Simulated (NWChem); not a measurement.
|  | SMILES | formula | geometry optimised at |
|---|---|---|---|
| A | C(F)(C)(F)F | C2H3F3 | PBE0/def2-SVP |
| B | FC(Br)(Br)Br | CBr3F | PBE0/def2-SVP |
| C | B(Br)(Br)Br | BBr3 | PBE0/def2-SVP |
| D | FC=C(F)F | C2HF3 | PBE0/def2-SVP |

**Question.** Rank by dipole moment, lowest first, as NWChem gives it at B3LYP/6-31G*.

**Answer.** C (0.00 D), B (0.28 D), D (1.08 D), A (1.97 D)
